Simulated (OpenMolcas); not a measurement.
# C6H14O (SMILES CC(C)OC(C)C): MP2/ANO-S-VDZ

What is the energy change on altering one bond length of C6H14O at MP2/ANO-S-VDZ? 

Program for the calculation: OpenMolcas 26.06.

### Step 1. Starting point

The species is C6H14O (21 atoms), meant as a singlet with charge 0. SMILES: `CC(C)OC(C)C`. Geometry: relaxed at GFN2-xTB. This is one conformer, not always the lowest.

Some bond lengths: C1–C2 1.526 Å, C2–C3 1.532 Å, C2–O4 1.418 Å, O4–C5 1.418 Å, C5–C6 1.526 Å, C5–C7 1.532 Å, C1–H8 1.087 Å, C1–H9 1.087 Å, C1–H10 1.086 Å, C2–H11 1.102 Å, C3–H12 1.087 Å, C3–H13 1.088 Å, C3–H14 1.087 Å, C5–H15 1.102 Å, C6–H16 1.086 Å, C6–H17 1.087 Å. Some angles: C1–C2–C3 111.0°, C1–C2–O4 107.4°, C3–C2–O4 110.7°, C2–O4–C5 116.3°, O4–C5–C6 107.4°, O4–C5–C7 110.7°, C6–C5–C7 111.0°, C1–C2–H11 109.0°, C3–C2–H11 109.0°, O4–C2–H11 109.7°.

### Step 2. Energy and forces at MP2/ANO-S-VDZ

job.inp reads:

```
* C6H14O MP2

&gateway
 coord
 21
 bohr
 C      4.30592995    -1.21492382     1.25906783
 C      1.51701544    -1.60687192     0.63908648
 C      1.14645905    -3.93590268    -1.03893363
 O      0.65250353     0.60335176    -0.60406985
 C     -1.93073318     1.22444804    -0.25957278
 C     -2.81312190     2.59899703    -2.63609235
 C     -2.28059708     2.88313625     2.08648441
 H      4.53248921     0.43165124     2.46492096
 H      5.06078105    -2.86514606     2.21971010
 H      5.35635311    -0.89971751    -0.47641885
 H      0.45909006    -1.87526972     2.41159289
 H      1.79323671    -5.62469422    -0.06597034
 H     -0.83824471    -4.17164601    -1.52060592
 H      2.21543932    -3.70715133    -2.77814307
 H     -3.04742904    -0.51712355    -0.02917737
 H     -1.68697741     4.29428923    -2.90532164
 H     -4.79223207     3.11850164    -2.46522332
 H     -2.57108578     1.38953452    -4.27784862
 H     -1.60271452     1.91183592     3.76686667
 H     -4.26573547     3.34029880     2.34571704
 H     -1.21044517     4.62242128     1.86395026
 basis=ANO-S-VDZ
 group=NoSym

&seward

&scf
 prorbitals=0

&mbpt2
 frozen=7
 grdt

&alaska
```

The run is started by

```sh
$ export MOLCAS_MEM=1860
$ pymolcas job.inp > job.log
```

Standard output:

```text
--- Start Module: gateway ---
[...]
--- Stop Module: gateway /rc=_RC_ALL_IS_WELL_ ---
[...]
      Basis functions           91
[...]
       Convergence after  11 Iterations
[...]
::    Total SCF energy                               -310.1123440546
[...]
      Total spin, S                                     0.0000000000
[...]
      Total electronic charge=   58.000000
      Total            charge=   -0.000000
[...]
--- Start Module: mbpt2 ---
[...]
WARNING!
Default frozen orbitals as non valence orbitals is overwritten by user input.
Default values:   7
[...]
       Reference weight ( Cref**2 )         =        0.80682
::    Total MBPT2 energy                             -310.7343356901
[...]
      Dipole Moment (debye):
      Origin of the operator (angstrom)=    0.0475    0.0440   -0.0441
                   X= -1.1137E+00               Y= -1.0296E+00               Z=  1.0291E+00           Total=  1.8329E+00
      Quadrupole Moment (debye*angstrom):
[...]
      Total MBPT2 calculations                           5.56      6.83
--- Stop Module: mbpt2 /rc=_RC_ALL_IS_WELL_ ---
[...]
--- Start Module: alaska ---
[...]
 *              Molecular gradients               *
 **************************************************
  Irreducible representation: a
 ------------------------------------------------------------------------------------------
                              X                       Y                       Z
 ------------------------------------------------------------------------------------------
  C1                5.09694036719122E-03   -3.19391550627668E-03   -1.21892803183377E-03
  C2               -1.68984236556824E-02    3.08634926412275E-02   -1.61100334320770E-02
  C3                4.61416541476718E-03   -4.00641609331576E-03   -1.08910489007563E-03
  O4               -2.62179498770276E-02   -2.42224190400466E-02    2.41964906622698E-02
  C5                3.65160986762363E-02   -1.27350284538096E-02   -1.96802323766115E-03
  C6               -2.68703512661439E-03    5.38657261513720E-03   -9.94150558083717E-04
  C7               -3.18715663747593E-03    5.30869536838940E-03   -2.04393580000684E-04
  H8               -1.92902303714404E-03   -1.20036178647553E-02   -9.09152207027297E-03
[...]
--- Stop Module: alaska /rc=_RC_ALL_IS_WELL_ ---
[...]
```

Run time: 39 s. Hardware: 1 thread of Arm Neoverse V1, shared host; peak memory 0.58 GiB.

### Step 3. The distorted shape

job.input reads:

```
* C6H14O MP2
>>> EXPORT MOLCAS_PRINT=2

&GATEWAY
  Coord
  21
  bohr
  C      6.29114204    -1.67210337     0.99982575
  C      3.50222754    -2.06405147     0.37984440
  C      3.13167114    -4.39308223    -1.29817571
  O      2.63771563     0.14617221    -0.86331193
  C      0.05447891     0.76726849    -0.51881486
  C     -0.82790980     2.14181748    -2.89533443
  C     -0.29538498     2.42595670     1.82724233
  H      6.51770131    -0.02552831     2.20567888
  H      7.04599314    -3.32232561     1.96046802
  H      7.34156521    -1.35689706    -0.73566093
  H      2.44430216    -2.33244927     2.15235081
  H      3.77844880    -6.08187377    -0.32521242
  H      1.14696738    -4.62882556    -1.77984800
  H      4.20065142    -4.16433088    -3.03738515
  H     -1.06221694    -0.97430311    -0.28841945
  H      0.29823469     3.83710968    -3.16456371
  H     -2.80701997     2.66132209    -2.72446540
  H     -0.58587368     0.93235497    -4.53709070
  H      0.38249758     1.45465637     3.50762459
  H     -4.26573547     3.34029880     2.34571704
  H      0.77476692     4.16524173     1.60470818
  Basis=ANO-S-VDZ
  Group=NoSym

&SEWARD

&SCF
  PrOrbitals=0

&MBPT2
  Frozen=7
  Grdt

&ALASKA
```

The run is started by

```sh
$ export MOLCAS_MEM=1860
$ pymolcas job.input > job.log
```

Standard output:

```text
--- Start Module: gateway ---
[...]
--- Stop Module: gateway /rc=_RC_ALL_IS_WELL_ ---
[...]
      Basis functions           91
[...]
       Convergence after  11 Iterations
[...]
::    Total SCF energy                               -309.9378635413
[...]
      Total spin, S                                     0.0000000000
[...]
      Total electronic charge=   58.000000
      Total            charge=   -0.000000
[...]
--- Start Module: mbpt2 ---
[...]
WARNING!
Default frozen orbitals as non valence orbitals is overwritten by user input.
Default values:   7
[...]
       Reference weight ( Cref**2 )         =        0.78432
::    Total MBPT2 energy                             -310.5866934851
[...]
      Dipole Moment (debye):
      Origin of the operator (angstrom)=    1.0877   -0.1956   -0.1799
                   X=  1.6223E-02               Y= -1.5524E+00               Z=  6.6189E-01           Total=  1.6877E+00
      Quadrupole Moment (debye*angstrom):
[...]
      Total MBPT2 calculations                           5.63      6.73
--- Stop Module: mbpt2 /rc=_RC_ALL_IS_WELL_ ---
[...]
--- Start Module: alaska ---
[...]
 *              Molecular gradients               *
 **************************************************
  Irreducible representation: a
 ------------------------------------------------------------------------------------------
                              X                       Y                       Z
 ------------------------------------------------------------------------------------------
  C1                5.14950330669883E-03   -3.36235473697866E-03   -1.06806204848819E-03
  C2               -1.85053643478157E-02    3.44850564304600E-02   -1.88963077997366E-02
  C3                5.03239272929688E-03   -4.73496015772668E-03   -5.10019132456963E-04
  O4               -2.55893063683246E-02   -3.04152037032832E-02    1.92720060539697E-02
  C5                5.82375874491059E-02   -1.06748385255445E-02    5.57447341975442E-03
  C6               -2.00623118806220E-03    5.40341237657405E-03   -1.64140345919606E-04
  C7                2.82358851527249E-02    8.96636957889108E-04   -1.99093215075496E-03
  H8               -2.10780803024435E-03   -1.20970708358263E-02   -9.24263792750191E-03
[...]
--- Stop Module: alaska /rc=_RC_ALL_IS_WELL_ ---
[...]
```

Run time: 38 s. Hardware: 1 thread of Arm Neoverse V1, shared host; peak memory 0.58 GiB.

### Step 4. Summary of results

At MP2/ANO-S-VDZ, 7 core orbitals frozen:

| quantity | value |
| --- | --- |
| first shape: total energy | -310.73434 Eh |
| first shape: dipole moment (mean-field density) | 1.93 D |
| first shape: HOMO energy (Hartree–Fock orbitals) | -11.13 eV |
| first shape: LUMO energy (Hartree–Fock orbitals) | 3.14 eV |
| first shape: HOMO–LUMO gap (Hartree–Fock orbitals) | 14.28 eV |
| first shape: correlation energy (7 core orbitals frozen) | -622.0 mEh |
| first shape: largest force on an atom | 2.217 eV/Å |
| distorted shape: total energy | -310.58669 Eh |
| distorted shape: dipole moment (mean-field density) | 2.21 D |
| distorted shape: HOMO energy (Hartree–Fock orbitals) | -9.75 eV |
| distorted shape: LUMO energy (Hartree–Fock orbitals) | 0.93 eV |
| distorted shape: HOMO–LUMO gap (Hartree–Fock orbitals) | 10.68 eV |
| distorted shape: correlation energy (7 core orbitals frozen) | -648.8 mEh |
| distorted shape: largest force on an atom | 3.195 eV/Å |
| energy change with the C7–H20 bond stretched from 1.087 to 2.173 Å | 4.018 eV |

What this shows: With the C7–H20 bond stretched from 1.087 to 2.173 Å the energy rises by 4.02 eV (93 kcal/mol). The first shape isn't relaxed at this level, so the change isn't measured from a minimum. A restricted reference can't describe the breaking bond well at this length. The largest force (first shape) is 2.22 eV/Å: the shape isn't a stationary point for this species at this level. Mulliken charges (first shape) of the mean-field density run from -0.57 on O4 to +0.17 on H8; they depend strongly on the basis.
